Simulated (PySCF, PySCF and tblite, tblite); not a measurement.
# C₆H₁₂O: a path driven as ring inversion, and NMR exchange

Aim: the barrier and rate of ring inversion in C₆H₁₂O (`OC1CCCCC1`), and what it does to NMR lines.

Computed with tblite 0.8.0 (tight binding) and PySCF 2.14.0 (DFT, with response routines of our own); each step states its level. Atoms count from 0 throughout.

## 1. The molecule as given

19 atoms, charge 0, multiplicity 1; geometry from: force field or distance geometry start.

Bonds of the start (Å): C1–C2 1.54, C1–C6 1.53, C1–H8 1.09, C2–C3 1.54, C2–H10 1.09, C2–H9 1.09, C3–C4 1.52, C3–H11 1.09, C3–H12 1.11, C4–C5 1.53, C4–H13 1.09, C4–H14 1.10, C5–C6 1.53, C5–H15 1.08, C5–H16 1.10, C6–H17 1.09, C6–H18 1.11, O0–C1 1.44, O0–H7 0.98.

## 2. GFN2-xTB relaxation, start minimum

Job settings and geometry (Å):

```
{"job": {"xc": "GFN2-xTB", "basis": "xTB", "kind": "relax"}, "charge": 0, "multiplicity": 1}
O      2.611300    -0.017000    -0.384800
C      1.189900    -0.081100    -0.591800
C      0.624900    -1.227000     0.261100
C     -0.905800    -1.271400     0.146200
C     -1.542600     0.061600     0.515300
C     -0.967800     1.201000    -0.331900
C      0.558600     1.260200    -0.230000
H      2.770000     0.177800     0.560900
H      1.033200    -0.300000    -1.643600
H      1.046300    -2.179100    -0.057500
H      0.909500    -1.100800     1.305700
H     -1.195000    -1.563800    -0.864300
H     -1.297200    -2.056200     0.831600
H     -1.373700     0.274000     1.569200
H     -2.628600     0.017200     0.358200
H     -1.255100     1.067300    -1.366300
H     -1.389100     2.158900     0.002800
H      0.951000     2.034700    -0.884900
H      0.850300     1.552800     0.796500
```

Launch:

```sh
> OMP_NUM_THREADS=1 python ens_run.py task.json out
```

This one command runs the whole study; its stages follow in the order run.

Output:

```text
step      E/eV     max force
  0    -627.14371    1.254
  1    -627.18056    0.316
  2    -627.18651    0.289
  3    -627.19326    0.211
  4    -627.19618    0.136
  5    -627.19810    0.118
  6    -627.19973    0.146
  7    -627.20153    0.131
  8    -627.20323    0.109
  9    -627.20489    0.108
 10    -627.20662    0.140
 11    -627.20859    0.154
 12    -627.21068    0.125
 13    -627.21245    0.097
 14    -627.21367    0.070
 15    -627.21450    0.077
 16    -627.21512    0.069
 17    -627.21563    0.050
 18    -627.21607    0.047
 19    -627.21646    0.056
 20    -627.21679    0.053
 21    -627.21704    0.038
 22    -627.21720    0.026
 23    -627.21732    0.022
 24    -627.21742    0.023
 25    -627.21749    0.023
 26    -627.21754    0.019
 27    -627.21758    0.013
 28    -627.21762    0.015
 29    -627.21766    0.021
 30    -627.21771    0.025
 31    -627.21778    0.027
 32    -627.21786    0.026
 33    -627.21796    0.024
 34    -627.21804    0.019
 35    -627.21809    0.016
 36    -627.21814    0.017
 37    -627.21819    0.016
 38    -627.21823    0.017
 39    -627.21826    0.012
 40    -627.21829    0.011
 41    -627.21831    0.013
 42    -627.21834    0.011
 43    -627.21836    0.010
 44    -627.21837    0.009
 45    -627.21839    0.008
 46    -627.21840    0.006
 47    -627.21840    0.005
 48    -627.21841    0.005
 49    -627.21841    0.005
 50    -627.21841    0.003
```

Gain 0.075 eV; displacement 0.07 Å root mean square.

## 3. Relaxed scan, ring torsion 4 driven

Job settings and geometry (Å):

```
{"job": {"xc": "GFN2-xTB", "basis": "xTB", "coordinate": [["t", [4, 5, 6, 1], 1.0]], "kind": "drive"}, "charge": 0, "multiplicity": 1}
O      2.600265    -0.033496    -0.479473
C      1.192087    -0.082562    -0.565493
C      0.607162    -1.204055     0.298318
C     -0.908860    -1.269728     0.141248
C     -1.545244     0.065933     0.515049
C     -0.965144     1.189339    -0.339335
C      0.550802     1.254511    -0.182138
H      2.843077     0.150421     0.435444
H      0.990237    -0.293616    -1.621476
H      1.061769    -2.154053     0.010728
H      0.859292    -1.013942     1.346256
H     -1.153421    -1.509761    -0.895818
H     -1.310503    -2.064620     0.773015
H     -1.353826     0.276225     1.570066
H     -2.626931     0.014086     0.376052
H     -1.211344     1.010048    -1.388188
H     -1.406822     2.145036    -0.049906
H      0.965674     2.045420    -0.809877
H      0.801926     1.484064     0.858066
```

Output:

```text
point  coordinate     E/eV
  0     44.200     -627.16477
  1     30.100     -627.04199
  2     15.700     -626.90204
  3      0.600     -626.79357
  4    -14.600     -626.76237
  5    -29.600     -626.81307
  6    -44.200     -626.90511
  7    -58.200     -626.98146
```

The highest point is number 4, 9.3 kcal/mol above the first.

## 4. Relaxed scan, ring torsion 1 driven

Job settings and geometry (Å):

```
{"job": {"xc": "GFN2-xTB", "basis": "xTB", "coordinate": [["t", [1, 2, 3, 4], 1.0]], "kind": "drive"}, "charge": 0, "multiplicity": 1}
O      2.497657     0.297689     0.159634
C      1.318126    -0.140304    -0.481195
C      0.580040    -1.192866     0.363456
C     -0.892035    -1.259930    -0.026367
C     -1.610854     0.044976     0.340734
C     -0.660789     1.246943     0.269024
C      0.383617     1.036545    -0.822121
H      2.250673     0.727714     0.986707
H      1.676642    -0.595518    -1.410361
H      1.057141    -2.165068     0.234363
H      0.662961    -0.927215     1.420895
H     -0.960582    -1.437456    -1.101189
H     -1.372912    -2.100957     0.475600
H     -2.020684    -0.027627     1.350002
H     -2.449555     0.195783    -0.340953
H     -1.228621     2.157603     0.071182
H     -0.158588     1.384203     1.229779
H     -0.121772     0.843396    -1.769013
H      0.993654     1.933219    -0.948870
```

Output:

```text
point  coordinate     E/eV
  0    -53.300     -626.95627
  1    -39.600     -626.87363
  2    -25.600     -626.79549
  3    -11.200     -626.76026
  4      3.200     -626.79243
  5     17.500     -626.88947
  6     31.400     -627.02189
  7     44.800     -627.13261
  8     57.600     -627.17493
```

The highest point is number 3, 4.5 kcal/mol above the first.

## 5. Nudged elastic band, leg 1

Job settings and geometry (Å):

```
{"job": {"xc": "GFN2-xTB", "basis": "xTB", "kind": "neb"}, "charge": 0, "multiplicity": 1}
O      2.600265    -0.033496    -0.479473
C      1.192087    -0.082562    -0.565493
C      0.607162    -1.204055     0.298318
C     -0.908860    -1.269728     0.141248
C     -1.545244     0.065933     0.515049
C     -0.965144     1.189339    -0.339335
C      0.550802     1.254511    -0.182138
H      2.843077     0.150421     0.435444
H      0.990237    -0.293616    -1.621476
H      1.061769    -2.154053     0.010728
H      0.859292    -1.013942     1.346256
H     -1.153421    -1.509761    -0.895818
H     -1.310503    -2.064620     0.773015
H     -1.353826     0.276225     1.570066
H     -2.626931     0.014086     0.376052
H     -1.211344     1.010048    -1.388188
H     -1.406822     2.145036    -0.049906
H      0.965674     2.045420    -0.809877
H      0.801926     1.484064     0.858066
```

Output:

```text
image   E - E0 / eV
  0       0.0000
  1       0.1063
  2       0.3070
  3       0.4539
  4       0.3983
  5       0.2671
  6       0.2208
```

The highest point is number 3, 10.5 kcal/mol above the first.

## 6. Saddle search, leg 1

Job settings and geometry (Å):

```
{"job": {"xc": "GFN2-xTB", "basis": "xTB", "kind": "saddle"}, "charge": 0, "multiplicity": 1}
O      2.628778     0.006967    -0.200569
C      1.263630    -0.170521    -0.519015
C      0.585860    -1.178776     0.405657
C     -0.877494    -1.292194     0.004049
C     -1.607336    -0.027233     0.435279
C     -0.906086     1.278528     0.013481
C      0.525660     1.186521    -0.564272
H      2.696589     0.318304     0.709581
H      1.288156    -0.601094    -1.525921
H      1.096892    -2.139083     0.316497
H      0.659390    -0.849098     1.445802
H     -0.946468    -1.428340    -1.076919
H     -1.342456    -2.156025     0.482203
H     -1.691639    -0.049392     1.523972
H     -2.623282    -0.037495     0.036538
H     -1.525866     1.779819    -0.730641
H     -0.881588     1.938245     0.882876
H      0.504448     1.513740    -1.604516
H      1.152814     1.907127    -0.034080
```

Output:

```text
step      E/eV     max force
  0    -626.76448   0.0283
  1    -626.76262   0.0757
  2    -626.76316   0.0235
  3    -626.76281   0.0396
  4    -626.76338   0.0330
  5    -626.76377   0.0433
  6    -626.76413   0.0149
  7    -626.76423   0.0149
  8    -626.76431   0.0121
  9    -626.76436   0.0091
 10    -626.76440   0.0121
 11    -626.76448   0.0140
 12    -626.76457   0.0270
 13    -626.76477   0.0554
 14    -626.76479   0.0112
 15    -626.76506   0.0276
 16    -626.76490   0.0022
 17    -626.71752   0.7239
 18    -626.76396   0.0581
 19    -626.76386   0.0168
 20    -626.76395   0.0046
 21    -626.76406   0.0037
lowest wavenumbers (cm-1): -208.0 29.4 282.8 343.9 374.3 406.5
```

Point group C1; 1 imaginary mode, 208i cm⁻¹, carried by C5, C6, H16, H15. Steps downhill from it reached both ends.

## 7. Nudged elastic band, leg 2

Job settings and geometry (Å):

```
{"job": {"xc": "GFN2-xTB", "basis": "xTB", "kind": "neb"}, "charge": 0, "multiplicity": 1}
O      2.497657     0.297689     0.159634
C      1.318126    -0.140304    -0.481195
C      0.580040    -1.192866     0.363456
C     -0.892035    -1.259930    -0.026367
C     -1.610854     0.044976     0.340734
C     -0.660789     1.246943     0.269024
C      0.383617     1.036545    -0.822121
H      2.250673     0.727714     0.986707
H      1.676642    -0.595518    -1.410361
H      1.057141    -2.165068     0.234363
H      0.662961    -0.927215     1.420895
H     -0.960582    -1.437456    -1.101189
H     -1.372912    -2.100957     0.475600
H     -2.020684    -0.027627     1.350002
H     -2.449555     0.195783    -0.340953
H     -1.228621     2.157603     0.071182
H     -0.158588     1.384203     1.229779
H     -0.121772     0.843396    -1.769013
H      0.993654     1.933219    -0.948870
```

Output:

```text
image   E - E0 / eV
  0       0.0000
  1       0.0926
  2       0.2191
  3       0.2093
  4       0.0524
  5      -0.1119
  6      -0.1789
```

The highest point is number 2, 5.1 kcal/mol above the first.

## 8. Saddle search, leg 2

Job settings and geometry (Å):

```
{"job": {"xc": "GFN2-xTB", "basis": "xTB", "kind": "saddle"}, "charge": 0, "multiplicity": 1}
O      2.393982     0.366659     0.356238
C      1.347755    -0.072121    -0.489725
C      0.626600    -1.286599     0.142259
C     -0.911798    -1.278798     0.242401
C     -1.614432     0.090174     0.205494
C     -0.639645     1.257594     0.277556
C      0.404871     1.088628    -0.816794
H      1.994395     0.752371     1.144984
H      1.868328    -0.382593    -1.400398
H      0.916949    -2.178991    -0.413177
H      1.040786    -1.403529     1.145309
H     -1.314436    -1.894362    -0.561096
H     -1.169111    -1.782744     1.176894
H     -2.338624     0.155696     1.018582
H     -2.174500     0.183494    -0.728458
H     -1.183259     2.193280     0.134471
H     -0.159845     1.300329     1.259181
H     -0.094492     0.898409    -1.767791
H      1.006474     1.993105    -0.925929
```

Output:

```text
step      E/eV     max force
  0    -626.77860   0.0719
  1    -626.77060   0.0985
  2    -626.76438   0.1946
  3    -626.76837   0.0434
  4    -626.76613   0.0583
  5    -626.76550   0.0660
  6    -626.76658   0.0185
  7    -626.76765   0.0442
  8    -626.76712   0.0067
  9    -626.76777   0.0147
 10    -626.76836   0.0155
 11    -626.76895   0.0090
 12    -626.76963   0.0252
 13    -626.76925   0.0041
 14    -626.76966   0.0094
 15    -626.77006   0.0094
 16    -626.77045   0.0057
 17    -626.77094   0.0157
 18    -626.77140   0.0175
 19    -626.77180   0.0184
 20    -626.77213   0.0184
 21    -626.77238   0.0091
 22    -626.77246   0.0153
 23    -626.77249   0.0017
lowest wavenumbers (cm-1): -165.4 43.3 293.0 374.6 375.8 410.2
```

Point group C1; 1 imaginary mode, 165i cm⁻¹, carried by C2, H10, H9, O0. It was not shown to link both ends.

## 9. Saddle search, leg 2

Job settings and geometry (Å):

```
{"job": {"xc": "GFN2-xTB", "basis": "xTB", "kind": "saddle"}, "charge": 0, "multiplicity": 1}
O      2.367620     0.365414     0.400231
C      1.346990    -0.063029    -0.482614
C      0.627359    -1.308555     0.091148
C     -0.904003    -1.271109     0.301909
C     -1.608788     0.091311     0.179158
C     -0.645134     1.264511     0.270516
C      0.408316     1.098536    -0.815129
H      1.949965     0.745780     1.181862
H      1.896862    -0.348132    -1.384764
H      0.860562    -2.162588    -0.546169
H      1.105848    -1.512707     1.051675
H     -1.367472    -1.953967    -0.411594
H     -1.106233    -1.678710     1.294427
H     -2.375123     0.171742     0.952978
H     -2.117504     0.153594    -0.785408
H     -1.188745     2.200982     0.131729
H     -0.179277     1.295659     1.258211
H     -0.086681     0.911543    -1.769263
H      1.015438     1.999724    -0.918901
```

Output:

```text
step      E/eV     max force
  0    -626.76026   0.0296
  1    -626.76364   0.0478
  2    -626.76543   0.0812
  3    -626.76701   0.0643
  4    -626.76815   0.0744
  5    -626.76873   0.1741
  6    -626.76909   0.0152
  7    -626.76972   0.0200
  8    -626.77034   0.0236
  9    -626.77093   0.0239
 10    -626.77154   0.0413
 11    -626.77219   0.0233
 12    -626.77238   0.0171
 13    -626.77247   0.0085
 14    -626.77249   0.0032
lowest wavenumbers (cm-1): -165.2 44.5 293.3 375.1 376.0 410.2
```

Point group C1; 1 imaginary mode, 165i cm⁻¹, carried by C2, H10, H9, O0. It was not shown to link both ends.

## 10. Shieldings, start: PBE0/pcSseg-1 in chloroform

Job settings and geometry (Å):

```
{"job": {"kind": "nmr", "xc": "PBE0", "basis": "pcSseg-1", "solvent": "chloroform", "pop": false}, "charge": 0, "multiplicity": 1}
O      2.600265    -0.033496    -0.479473
C      1.192087    -0.082562    -0.565493
C      0.607162    -1.204055     0.298318
C     -0.908860    -1.269728     0.141248
C     -1.545244     0.065933     0.515049
C     -0.965144     1.189339    -0.339335
C      0.550802     1.254511    -0.182138
H      2.843077     0.150421     0.435444
H      0.990237    -0.293616    -1.621476
H      1.061769    -2.154053     0.010728
H      0.859292    -1.013942     1.346256
H     -1.153421    -1.509761    -0.895818
H     -1.310503    -2.064620     0.773015
H     -1.353826     0.276225     1.570066
H     -2.626931     0.014086     0.376052
H     -1.211344     1.010048    -1.388188
H     -1.406822     2.145036    -0.049906
H      0.965674     2.045420    -0.809877
H      0.801926     1.484064     0.858066
```

Output:

```text
coarse grid: 15048 points
cycle   1  E = -310.5517329901  dE =  8.092e-01  |g| = 6.562e-01  |ddm| = 3.706e+00
cycle   2  E = -310.5095028924  dE =  4.223e-02  |g| = 8.325e-01  |ddm| = 1.190e+00
cycle   3  E = -310.6395868564  dE = -1.301e-01  |g| = 6.241e-02  |ddm| = 7.109e-01
cycle   4  E = -310.6401272165  dE = -5.404e-04  |g| = 3.310e-02  |ddm| = 6.588e-02
cycle   5  E = -310.6403696448  dE = -2.424e-04  |g| = 5.608e-03  |ddm| = 3.131e-02
cycle   6  E = -310.6403763622  dE = -6.717e-06  |g| = 7.992e-04  |ddm| = 5.781e-03
final grid: 142920 points
cycle   7  E = -310.6959729654  dE = -5.583e-05  |g| = 1.145e-02  |ddm| = 3.226e-02
cycle   8  E = -310.6959479958  dE =  2.497e-05  |g| = 1.592e-02  |ddm| = 2.165e-02
cycle   9  E = -310.6960028569  dE = -5.486e-05  |g| = 1.072e-03  |ddm| = 1.256e-02
cycle  10  E = -310.6960030584  dE = -2.016e-07  |g| = 3.263e-04  |ddm| = 1.036e-03
cycle  11  E = -310.6960030785  dE = -2.007e-08  |g| = 5.300e-05  |ddm| = 2.930e-04
cycle  12  E = -310.6960030791  dE = -5.739e-10  |g| = 6.657e-06  |ddm| = 5.550e-05
converged SCF energy = -310.6960030791

GIAO shielding tensors (ppm)
atom      isotropic    diamagn.    paramagn.     s11        s22        s33       span
  0 O      266.198     389.979    -123.781    241.176    266.159    291.260     50.083
  1 C      111.690     244.761    -133.071     87.093     99.468    148.507     61.414
  2 C      145.709     248.177    -102.467    134.497    143.131    159.500     25.003
  3 C      157.954     247.576     -89.621    153.248    154.820    165.796     12.548
  4 C      157.506     247.384     -89.878    152.718    157.156    162.644      9.926
  5 C      157.968     247.573     -89.605    153.262    154.844    165.798     12.536
  6 C      145.726     248.178    -102.452    134.514    143.144    159.520     25.006
  7 H       31.139      32.168      -1.029     23.202     28.597     41.617     18.415
  8 H       28.298      31.007      -2.709     24.517     29.385     30.993      6.476
  9 H       29.602      30.340      -0.737     25.334     28.269     35.204      9.870
 10 H       30.727      31.797      -1.070     27.819     29.490     34.872      7.053
 11 H       30.401      30.857      -0.456     26.657     28.416     36.129      9.473
 12 H       29.880      29.646       0.233     24.682     27.817     37.140     12.458
 13 H       30.656      30.911      -0.255     27.230     28.315     36.422      9.192
 14 H       30.065      29.581       0.484     25.360     27.775     37.060     11.700
 15 H       30.402      30.856      -0.454     26.659     28.417     36.130      9.471
 16 H       29.881      29.645       0.236     24.682     27.819     37.143     12.460
 17 H       29.605      30.339      -0.735     25.336     28.271     35.207      9.870
 18 H       30.728      31.797      -1.069     27.820     29.491     34.873      7.053
```

Wall time 40 s (1 thread of Arm Neoverse N1, shared host); peak memory 0.94 GiB.

In short: HOMO -7.43 eV, LUMO 1.68 eV; dipole 2.03 D.

## 11. Shieldings, saddle of leg 1: PBE0/pcSseg-1 in chloroform

Job settings and geometry (Å):

```
{"job": {"kind": "nmr", "xc": "PBE0", "basis": "pcSseg-1", "solvent": "chloroform", "pop": false}, "charge": 0, "multiplicity": 1}
O      2.602173     0.075602     0.049252
C      1.297700    -0.154790    -0.442794
C      0.565933    -1.204075     0.392899
C     -0.891718    -1.268403    -0.036875
C     -1.594189    -0.014573     0.462630
C     -0.909699     1.284276     0.000953
C      0.515973     1.174270    -0.587629
H      2.533776     0.382392     0.961294
H      1.467924    -0.572485    -1.441204
H      1.063397    -2.166773     0.264413
H      0.621827    -0.936826     1.452469
H     -0.951721    -1.334935    -1.124623
H     -1.376289    -2.151019     0.384165
H     -1.605900    -0.050467     1.554738
H     -2.633798    -0.013986     0.130893
H     -1.535626     1.755953    -0.758067
H     -0.885661     1.971919     0.848329
H      0.466767     1.408407    -1.651360
H      1.133972     1.953969    -0.136092
```

Output:

```text
coarse grid: 15048 points
cycle   1  E = -310.5337720047  dE =  7.857e-01  |g| = 6.589e-01  |ddm| = 3.719e+00
cycle   2  E = -310.4901170902  dE =  4.365e-02  |g| = 8.401e-01  |ddm| = 1.167e+00
cycle   3  E = -310.6217623200  dE = -1.316e-01  |g| = 6.558e-02  |ddm| = 6.990e-01
cycle   4  E = -310.6223981586  dE = -6.358e-04  |g| = 3.259e-02  |ddm| = 6.803e-02
cycle   5  E = -310.6226350890  dE = -2.369e-04  |g| = 5.759e-03  |ddm| = 3.110e-02
cycle   6  E = -310.6226422610  dE = -7.172e-06  |g| = 7.862e-04  |ddm| = 6.235e-03
final grid: 142920 points
cycle   7  E = -310.6771649206  dE = -4.575e-05  |g| = 1.167e-02  |ddm| = 3.406e-02
cycle   8  E = -310.6771394270  dE =  2.549e-05  |g| = 1.618e-02  |ddm| = 2.179e-02
cycle   9  E = -310.6771959231  dE = -5.650e-05  |g| = 1.049e-03  |ddm| = 1.267e-02
cycle  10  E = -310.6771961230  dE = -1.999e-07  |g| = 2.777e-04  |ddm| = 9.425e-04
cycle  11  E = -310.6771961376  dE = -1.459e-08  |g| = 4.385e-05  |ddm| = 2.541e-04
cycle  12  E = -310.6771961380  dE = -4.052e-10  |g| = 8.402e-06  |ddm| = 5.561e-05
converged SCF energy = -310.6771961380

GIAO shielding tensors (ppm)
atom      isotropic    diamagn.    paramagn.     s11        s22        s33       span
  0 O      250.894     390.417    -139.523    219.990    249.261    283.432     63.442
  1 C      114.599     243.998    -129.398     86.331    104.878    152.589     66.258
  2 C      147.503     248.033    -100.530    132.499    150.617    159.393     26.893
  3 C      162.745     247.855     -85.109    158.174    162.836    167.226      9.052
  4 C      161.933     246.236     -84.303    156.889    159.023    169.885     12.995
  5 C      168.504     244.442     -75.938    147.621    177.458    180.432     32.811
  6 C      155.793     245.237     -89.444    126.980    160.968    179.431     52.451
  7 H       31.076      32.666      -1.590     23.424     29.440     40.365     16.941
  8 H       27.786      30.496      -2.710     25.015     26.971     31.373      6.357
  9 H       29.526      30.268      -0.741     25.491     27.906     35.182      9.691
 10 H       30.984      31.868      -0.884     27.954     29.830     35.168      7.214
 11 H       30.732      31.104      -0.371     27.217     28.463     36.518      9.301
 12 H       30.132      29.753       0.379     24.864     27.850     37.683     12.819
 13 H       30.350      30.578      -0.228     25.783     28.737     36.528     10.745
 14 H       29.998      29.546       0.452     24.975     28.057     36.961     11.986
 15 H       29.967      29.663       0.304     23.742     29.231     36.928     13.186
 16 H       29.767      29.902      -0.135     24.336     28.703     36.261     11.925
 17 H       29.285      30.107      -0.822     24.291     28.742     34.821     10.530
 18 H       30.206      30.731      -0.525     25.050     30.293     35.275     10.225
```

Run time: 40 s. Hardware: 1 thread of Arm Neoverse N1, shared host; peak memory 0.93 GiB.

This run: HOMO -7.43 eV, LUMO 1.29 eV; dipole 2.05 D.

[end of part 1 of 3]
